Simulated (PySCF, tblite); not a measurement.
# C2H13BO3Si, a solvent cluster: infrared bands, interaction energy, NMR shifts and electronic excitations, part 3 of 4

tblite 0.8.0 and PySCF 2.14.0. Atoms count from 0, parts from 1. Earlier steps stand in the parts before.

### 5 NMR shieldings: PBE0/pcSseg-1

The job: settings as JSON, then the geometry in Å.

```
{"job": {"kind": "nmr", "xc": "PBE0", "basis": "pcSseg-1"}, "charge": 0, "multiplicity": 1, "parts": [{"atoms": "0-7", "charge": 0, "multiplicity": 1}, {"atoms": "8-13", "charge": 0, "multiplicity": 1}, {"atoms": "14-19", "charge": 0, "multiplicity": 1}]}
B      1.014341     0.304029     0.470133
O     -0.194119    -0.190943     0.551294
Si    -1.751575    -0.363862     0.126944
H      1.278396     1.118840    -0.345191
H      1.835956    -0.078673     1.224806
H     -1.794432    -1.782227    -0.236819
H     -2.432359     0.000376     1.365925
H     -2.082794     0.505960    -1.005540
C     -4.933597    -1.807450     0.398172
O     -4.365967    -0.782625    -0.388781
H     -4.427222    -2.760740     0.233646
H     -6.000817    -1.918268     0.190702
H     -4.798350    -1.511287     1.435113
H     -4.445947    -1.012211    -1.320306
C     -4.387792     2.721946     0.697595
O     -5.226537     1.964536    -0.135577
H     -3.347239     2.697554     0.355797
H     -4.424350     2.369823     1.735162
H     -4.750573     3.748864     0.662151
H     -4.902211     1.051567    -0.148221
```

Level: GIAO PBE0/pcSseg-1 NMR shielding, non-relativistic, gas phase.

What it wrote:

```text
coarse grid: 16200 points
cycle   1  E = -623.2718212940  dE =  3.662e-01  |g| = 9.985e-01  |ddm| = 3.533e+00
cycle   2  E = -623.0460387393  dE =  2.258e-01  |g| = 1.498e+00  |ddm| = 1.773e+00
cycle   3  E = -623.4442600576  dE = -3.982e-01  |g| = 1.383e-01  |ddm| = 1.207e+00
cycle   4  E = -623.4471824614  dE = -2.922e-03  |g| = 6.684e-02  |ddm| = 1.316e-01
cycle   5  E = -623.4479209927  dE = -7.385e-04  |g| = 1.250e-02  |ddm| = 4.583e-02
cycle   6  E = -623.4479475302  dE = -2.654e-05  |g| = 3.798e-03  |ddm| = 9.910e-03
cycle   7  E = -623.4479505464  dE = -3.016e-06  |g| = 6.253e-04  |ddm| = 2.689e-03
final grid: 149016 points
cycle   8  E = -623.5187576344  dE = -4.188e-05  |g| = 1.301e-02  |ddm| = 2.347e-02
cycle   9  E = -623.5187282940  dE =  2.934e-05  |g| = 1.847e-02  |ddm| = 1.667e-02
cycle  10  E = -623.5187883351  dE = -6.004e-05  |g| = 1.445e-03  |ddm| = 1.069e-02
cycle  11  E = -623.5187887641  dE = -4.290e-07  |g| = 2.820e-04  |ddm| = 1.237e-03
cycle  12  E = -623.5187887760  dE = -1.183e-08  |g| = 1.247e-04  |ddm| = 2.146e-04
cycle  13  E = -623.5187887786  dE = -2.666e-09  |g| = 3.019e-05  |ddm| = 9.071e-05
cycle  14  E = -623.5187887788  dE = -1.814e-10  |g| = 6.455e-06  |ddm| = 3.096e-05
converged SCF energy = -623.5187887788

GIAO shielding tensors (ppm)
atom      isotropic    diamagn.    paramagn.     s11        s22        s33       span
  0 B       54.980     197.050    -142.069     11.160     47.319    106.461     95.302
  1 O      122.726     398.579    -275.854    -64.934     52.216    380.894    445.828
  2 Si     402.932     883.284    -480.352    372.977    389.665    446.153     73.176
  3 H       26.307      32.728      -6.421     25.706     25.846     27.368      1.662
  4 H       26.304      31.730      -5.426     25.578     26.249     27.085      1.507
  5 H       26.679      33.958      -7.278     22.276     27.882     29.879      7.603
  6 H       26.620      34.735      -8.114     23.007     26.919     29.934      6.927
  7 H       26.546      34.405      -7.860     23.068     27.407     29.162      6.093
  8 C      133.974     236.682    -102.709    104.767    112.189    184.965     80.199
  9 O      315.446     396.733     -81.287    273.354    294.988    377.997    104.643
 10 H       28.065      27.154       0.911     24.123     26.009     34.062      9.939
 11 H       27.875      21.344       6.531     23.613     25.644     34.368     10.755
 12 H       28.105      27.115       0.990     24.912     26.159     33.244      8.332
 13 H       31.424      32.059      -0.635     22.299     28.385     43.587     21.287
 14 C      133.081     249.994    -116.913    105.516    113.410    180.316     74.799
 15 O      340.147     383.744     -43.597    293.080    322.392    404.970    111.891
 16 H       27.989      35.575      -7.586     24.051     26.892     33.025      8.974
 17 H       28.044      30.966      -2.922     24.810     25.806     33.516      8.706
 18 H       28.068      27.939       0.129     24.437     26.049     33.719      9.283
 19 H       29.402      31.868      -2.467     16.279     22.834     49.092     32.812

== part 1 alone, relaxed ==
coarse grid: 6896 points
cycle   1  E = -392.2505407259  dE =  1.632e-01  |g| = 6.498e-01  |ddm| = 2.353e+00
cycle   2  E = -392.1111080848  dE =  1.394e-01  |g| = 1.079e+00  |ddm| = 1.256e+00
cycle   3  E = -392.3232033233  dE = -2.121e-01  |g| = 6.145e-02  |ddm| = 8.973e-01
cycle   4  E = -392.3239612587  dE = -7.579e-04  |g| = 2.011e-02  |ddm| = 6.818e-02
cycle   5  E = -392.3240556361  dE = -9.438e-05  |g| = 1.787e-03  |ddm| = 1.968e-02
cycle   6  E = -392.3240564829  dE = -8.467e-07  |g| = 2.935e-04  |ddm| = 2.545e-03
final grid: 61208 points
cycle   7  E = -392.3505075557  dE = -1.739e-05  |g| = 6.532e-03  |ddm| = 1.275e-02
cycle   8  E = -392.3504980089  dE =  9.547e-06  |g| = 1.003e-02  |ddm| = 8.780e-03
cycle   9  E = -392.3505150783  dE = -1.707e-05  |g| = 5.829e-04  |ddm| = 6.176e-03
cycle  10  E = -392.3505151673  dE = -8.902e-08  |g| = 7.597e-05  |ddm| = 6.900e-04
cycle  11  E = -392.3505151686  dE = -1.295e-09  |g| = 2.550e-05  |ddm| = 7.767e-05
cycle  12  E = -392.3505151688  dE = -1.435e-10  |g| = 4.673e-06  |ddm| = 3.111e-05
converged SCF energy = -392.3505151688

GIAO shielding tensors (ppm)
atom      isotropic    diamagn.    paramagn.     s11        s22        s33       span
  0 B       53.555     194.401    -140.846      6.641     47.683    106.340     99.699
  1 O      150.119     394.482    -244.363    -45.918     87.277    408.999    454.917
  2 Si     390.774     878.741    -487.967    351.199    364.022    457.102    105.903
  3 H       26.285      30.466      -4.180     25.959     25.979     26.919      0.961
  4 H       26.261      29.973      -3.712     25.716     26.349     26.718      1.002
  5 H       26.401      28.740      -2.340     23.402     25.189     30.611      7.209
  6 H       26.399      28.739      -2.339     23.396     25.190     30.612      7.215
  7 H       26.332      28.871      -2.540     23.733     24.908     30.354      6.621

== part 2 alone, relaxed ==
coarse grid: 4656 points
cycle   1  E = -115.4926672281  dE =  7.757e-02  |g| = 5.775e-01  |ddm| = 1.847e+00
cycle   2  E = -115.4433135298  dE =  4.935e-02  |g| = 7.917e-01  |ddm| = 8.379e-01
cycle   3  E = -115.5526410433  dE = -1.093e-01  |g| = 4.169e-02  |ddm| = 5.008e-01
cycle   4  E = -115.5529239629  dE = -2.829e-04  |g| = 1.660e-02  |ddm| = 3.011e-02
cycle   5  E = -115.5529855207  dE = -6.156e-05  |g| = 3.727e-03  |ddm| = 1.238e-02
cycle   6  E = -115.5529884894  dE = -2.969e-06  |g| = 2.014e-04  |ddm| = 2.294e-03
final grid: 43904 points
cycle   7  E = -115.5748044781  dE = -1.022e-05  |g| = 7.098e-03  |ddm| = 1.051e-02
cycle   8  E = -115.5747980364  dE =  6.442e-06  |g| = 9.324e-03  |ddm| = 8.096e-03
cycle   9  E = -115.5748141003  dE = -1.606e-05  |g| = 6.389e-04  |ddm| = 4.648e-03
cycle  10  E = -115.5748141812  dE = -8.094e-08  |g| = 7.816e-05  |ddm| = 4.528e-04
cycle  11  E = -115.5748141825  dE = -1.263e-09  |g| = 9.459e-06  |ddm| = 5.642e-05
cycle  12  E = -115.5748141825  dE = -1.694e-11  |g| = 1.561e-06  |ddm| = 9.003e-06
converged SCF energy = -115.5748141825

GIAO shielding tensors (ppm)
atom      isotropic    diamagn.    paramagn.     s11        s22        s33       span
  0 C      132.530     243.778    -111.248    103.468    111.753    182.368     78.900
  1 O      331.750     386.794     -55.044    284.673    310.287    400.290    115.617
  2 H       27.911      29.276      -1.365     23.987     26.109     33.636      9.649
  3 H       27.914      29.287      -1.372     23.991     26.113     33.639      9.648
  4 H       27.964      28.692      -0.728     24.808     25.916     33.168      8.360
  5 H       32.032      31.544       0.488     22.714     29.236     44.146     21.432
```

Wall time 33 s (1 thread of Intel Xeon Platinum 8488C, shared host); peak memory 0.98 GiB.

The references, computed at this level on geometries of the same kind, shield at (ppm): 1H TMS 31.72, 13C TMS 186.9, 29Si TMS 349.2, 17O H2O 336.1, 11B BF3·OEt2 100.1. Their shielding less the atom's gives the shift. The references are single molecules in the gas phase, so shifts against H2O, NH3, PH3, H3PO4 or CFCl3 are not on the usual liquid scales and can be off by tens of ppm.

```
atoms                        environment  σ (ppm)  δ (ppm)
  C14            carbon bonded to O, 3 H    133.1     53.8
   C8            carbon bonded to O, 3 H    134.0     53.0
   H4    hydrogen on a boron bonded to O    26.30     5.41
   H3    hydrogen on a boron bonded to O    26.31     5.41
   H7  hydrogen on a silicon bonded to O    26.55     5.17
   H6  hydrogen on a silicon bonded to O    26.62     5.10
   H5  hydrogen on a silicon bonded to O    26.68     5.04
  H11   hydrogen on a carbon bonded to O    27.88     3.84
  H16   hydrogen on a carbon bonded to O    27.99     3.73
  H17   hydrogen on a carbon bonded to O    28.04     3.67
  H10   hydrogen on a carbon bonded to O    28.06     3.65
  H18   hydrogen on a carbon bonded to O    28.07     3.65
  H12   hydrogen on a carbon bonded to O    28.11     3.61
  H19  hydrogen on an oxygen bonded to C    29.40     2.32
  H13  hydrogen on an oxygen bonded to C    31.42     0.29
   B0             boron bonded to O, 2 H     55.0     45.1
   O1             oxygen bonded to B, Si    122.7    213.4
   O9              oxygen bonded to C, H    315.4     20.6
  O15              oxygen bonded to C, H    340.1     -4.1
  Si2           silicon bonded to O, 3 H    402.9    -53.8
```

The run also stored atomic charges by several schemes (e):

```csv
atoms,Mulliken,IAO,Hirshfeld,ESP fit
B0,0.30,0.16,0.17,0.53
O1,-0.54,-0.60,-0.23,-0.41
Si2,0.71,0.87,0.37,0.49
C8,-0.05,-0.21,-0.03,-0.11
O9,-0.50,-0.50,-0.13,-0.19
C14,-0.05,-0.19,-0.05,0.09
O15,-0.50,-0.57,-0.26,-0.55
```

Mayer bond orders: B0–O1 1.25, O1–Si2 0.87, C8–O9 0.90, C14–O15 0.97.

What binding changes (parts relaxed alone, same level, their own basis):

| atom | σ alone (ppm) | σ in the cluster | shift on binding (ppm) |
| --- | --- | --- | --- |
| O1 | 150.12 | 122.73 | +27.39 |
| O9 | 331.75 | 315.45 | +16.30 |
| Si2 | 390.77 | 402.93 | -12.16 |
| O15 | 331.75 | 340.15 | -8.40 |
| C8 | 132.53 | 133.97 | -1.44 |
| H19 | 32.03 | 29.40 | +2.63 |
| H13 | 32.03 | 31.42 | +0.61 |
| H5 | 26.40 | 26.68 | -0.28 |
| H6 | 26.40 | 26.62 | -0.22 |

### 6 Excited states and response: B3LYP/def2-SVP

Settings changed since step 5:

```diff
@@ -1,2 +1,2 @@
-{"job": {"kind": "nmr", "xc": "PBE0", "basis": "pcSseg-1"}, "charge": 0, "multiplicity": 1, "parts": [{"atoms": "0-7", "charge": 0, "multiplicity": 1}, {"atoms": "8-13", "charge": 0, "multiplicity": 1}, {"atoms": "14-19", "charge": 0, "multiplicity": 1}]}
+{"job": {"kind": "uv", "xc": "B3LYP", "basis": "def2-SVP", "nstates": 6, "ntriplets": 2, "ip": false}, "charge": 0, "multiplicity": 1, "parts": [{"atoms": "0-7", "charge": 0, "multiplicity": 1}, {"atoms": "8-13", "charge": 0, "multiplicity": 1}, {"atoms": "14-19", "charge": 0, "multiplicity": 1}]}
 B      1.014341     0.304029     0.470133
```

Method: TDDFT B3LYP/def2-SVP, vertical, gas phase, core orbitals frozen in the response.

What it wrote:

```text
coarse grid: 16200 points
cycle   1  E = -623.4375251320  dE =  3.544e-01  |g| = 1.065e+00  |ddm| = 4.082e+00
cycle   2  E = -623.0780555576  dE =  3.595e-01  |g| = 1.733e+00  |ddm| = 2.363e+00
cycle   3  E = -623.6434022200  dE = -5.653e-01  |g| = 1.744e-01  |ddm| = 1.641e+00
cycle   4  E = -623.6484388191  dE = -5.037e-03  |g| = 8.304e-02  |ddm| = 2.038e-01
cycle   5  E = -623.6496631421  dE = -1.224e-03  |g| = 1.563e-02  |ddm| = 6.747e-02
cycle   6  E = -623.6497104800  dE = -4.734e-05  |g| = 4.998e-03  |ddm| = 1.570e-02
cycle   7  E = -623.6497159175  dE = -5.437e-06  |g| = 9.240e-04  |ddm| = 4.338e-03
final grid: 149016 points
cycle   8  E = -623.7601765679  dE = -4.989e-05  |g| = 6.147e-03  |ddm| = 2.266e-02
cycle   9  E = -623.7601711351  dE =  5.433e-06  |g| = 8.184e-03  |ddm| = 1.054e-02
cycle  10  E = -623.7601849613  dE = -1.383e-05  |g| = 9.877e-04  |ddm| = 6.138e-03
cycle  11  E = -623.7601851572  dE = -1.959e-07  |g| = 2.182e-04  |ddm| = 1.025e-03
cycle  12  E = -623.7601851657  dE = -8.473e-09  |g| = 7.079e-05  |ddm| = 1.836e-04
cycle  13  E = -623.7601851665  dE = -7.950e-10  |g| = 3.102e-05  |ddm| = 7.182e-05
converged SCF energy = -623.7601851665

Static polarisability (au): isotropic 72.403, principal 62.210 70.622 84.378

Singlet excitations
state   eV       nm        f      main configurations
  1   5.6950    217.7   0.00019   H-1->L 0.99
  2   5.9932    206.9   0.00006   H->L 1.00
  3   6.2745    197.6   0.00060   H->L+1 0.99
  4   7.0450    176.0   0.00885   H->L+2 0.96
  5   7.1894    172.5   0.01025   H-1->L+1 0.92
  6   7.5436    164.4   0.00626   H-2->L 0.99

Triplet excitations (Tamm-Dancoff, eV): 5.2166 5.9924

== part 1 alone, relaxed ==
coarse grid: 6896 points
cycle   1  E = -392.3317674134  dE =  1.563e-01  |g| = 6.846e-01  |ddm| = 2.678e+00
cycle   2  E = -392.1121290470  dE =  2.196e-01  |g| = 1.259e+00  |ddm| = 1.626e+00
cycle   3  E = -392.4179897719  dE = -3.059e-01  |g| = 6.655e-02  |ddm| = 1.185e+00
cycle   4  E = -392.4190200285  dE = -1.030e-03  |g| = 2.317e-02  |ddm| = 1.019e-01
cycle   5  E = -392.4191745116  dE = -1.545e-04  |g| = 2.477e-03  |ddm| = 2.953e-02
cycle   6  E = -392.4191763828  dE = -1.871e-06  |g| = 3.184e-04  |ddm| = 3.715e-03
final grid: 61208 points
cycle   7  E = -392.4793002721  dE = -1.677e-05  |g| = 1.579e-03  |ddm| = 1.153e-02
cycle   8  E = -392.4793002878  dE = -1.563e-08  |g| = 1.911e-03  |ddm| = 3.009e-03
cycle   9  E = -392.4793009376  dE = -6.499e-07  |g| = 4.331e-04  |ddm| = 1.547e-03
cycle  10  E = -392.4793009817  dE = -4.408e-08  |g| = 5.797e-05  |ddm| = 5.650e-04
cycle  11  E = -392.4793009825  dE = -7.472e-10  |g| = 9.705e-06  |ddm| = 7.217e-05
converged SCF energy = -392.4793009825

Static polarisability (au): isotropic 38.134, principal 32.116 36.822 45.464

Singlet excitations
state   eV       nm        f      main configurations
  1   5.7145    217.0   0.00027   H->L 0.99
  2   7.0790    175.1   0.00884   H->L+1 0.99
  3   8.1084    152.9   0.17296   H-1->L 0.99
  4   8.1665    151.8   0.00029   H-2->L 0.94
  5   8.4382    146.9   0.01955   H-1->L+1 0.95
  6   8.7482    141.7   0.00785   H->L+2 0.98

Triplet excitations (Tamm-Dancoff, eV): 5.2289 6.8372

== part 2 alone, relaxed ==
coarse grid: 4656 points
cycle   1  E = -115.5320322569  dE =  8.026e-02  |g| = 6.263e-01  |ddm| = 2.173e+00
cycle   2  E = -115.4492573930  dE =  8.277e-02  |g| = 9.169e-01  |ddm| = 1.220e+00
cycle   3  E = -115.6060567026  dE = -1.568e-01  |g| = 4.718e-02  |ddm| = 7.664e-01
cycle   4  E = -115.6064306441  dE = -3.739e-04  |g| = 2.198e-02  |ddm| = 4.795e-02
cycle   5  E = -115.6065470798  dE = -1.164e-04  |g| = 4.212e-03  |ddm| = 2.081e-02
cycle   6  E = -115.6065509968  dE = -3.917e-06  |g| = 2.103e-04  |ddm| = 3.266e-03
final grid: 43904 points
cycle   7  E = -115.6312999679  dE = -1.332e-05  |g| = 3.389e-03  |ddm| = 1.084e-02
cycle   8  E = -115.6312990351  dE =  9.327e-07  |g| = 3.957e-03  |ddm| = 5.927e-03
cycle   9  E = -115.6313028545  dE = -3.819e-06  |g| = 2.929e-04  |ddm| = 3.144e-03
cycle  10  E = -115.6313028671  dE = -1.266e-08  |g| = 1.322e-04  |ddm| = 3.023e-04
cycle  11  E = -115.6313028703  dE = -3.120e-09  |g| = 1.012e-05  |ddm| = 9.396e-05
cycle  12  E = -115.6313028703  dE = -1.845e-11  |g| = 1.070e-06  |ddm| = 8.964e-06
converged SCF energy = -115.6313028703

Static polarisability (au): isotropic 15.817, principal 14.356 15.390 17.703

Singlet excitations
state   eV       nm        f      main configurations
  1   7.1845    172.6   0.00147   H->L 0.98
  2   8.6362    143.6   0.04441   H->L+1 0.98
  3   8.9839    138.0   0.00361   H-1->L 0.99
  4   9.6435    128.6   0.02432   H->L+2 0.99
  5   9.8963    125.3   0.05405   H->L+3 0.93
  6  10.3949    119.3   0.13104   H-1->L+1 0.94

Triplet excitations (Tamm-Dancoff, eV): 6.7144 8.2471
```

It took 25 s on 1 thread of Intel Xeon Platinum 8488C, shared host; peak memory 0.77 GiB.

The orbitals next to the gap, with their largest atomic shares:

```
orbital     eV                        atoms
 HOMO−3  -8.90     O9 49 %, O15 9 %, C8 7 %
 HOMO−2  -8.27  O15 52 %, C14 12 %, O9 10 %
 HOMO−1  -7.49    O1 34 %, B0 22 %, H3 17 %
   HOMO  -6.72   O15 77 %, H17 7 %, C14 7 %
   LUMO  -0.25             B0 80 %, O1 11 %
 LUMO+1   0.38  H13 42 %, Si2 11 %, O9 11 %
 LUMO+2   1.11    Si2 43 %, H5 12 %, H6 7 %
```

With each of the 6 states as a Gaussian band of 0.4 eV half-width at 1/e, the curve within the window shown has maxima at 173 nm (ε 840) L/(mol cm). Beyond the last state computed it falls off for lack of states. The curve at chosen wavelengths:

nm, ε (L/mol/cm) and a bar:
```
      158        180 ######
      161        326 ############
      165        561 ####################
      168        726 ##########################
      172        844 ##############################
      175        809 #############################
      178        676 ########################
      182        435 ###############
      185        273 ##########
      189        131 #####
      192         76 ###
      195         49 ##
      199         34 #
      202         28 #
      206         23 #
      209         20 #
      212         17 #
      216         13 
      219         11 
      223          9 
      226          7 
      229          5 
      233          3 
      236          2 
      240          1 
      243          1
```

Further results of this job:

```
           property  computed
  dipole moment (D)      3.77
polarisability (Å³)     10.73
 HOMO–LUMO gap (eV)      6.46
      −ε(HOMO) (eV)      6.72
```

What binding changes (parts relaxed alone, same level, their own basis):

```csv
part,S1 alone (eV),f,α alone (Å³)
1,5.71,0.000,5.65
2,7.18,0.001,2.34
3,7.18,0.001,2.34
```

(Continued in part 4 of 4.)
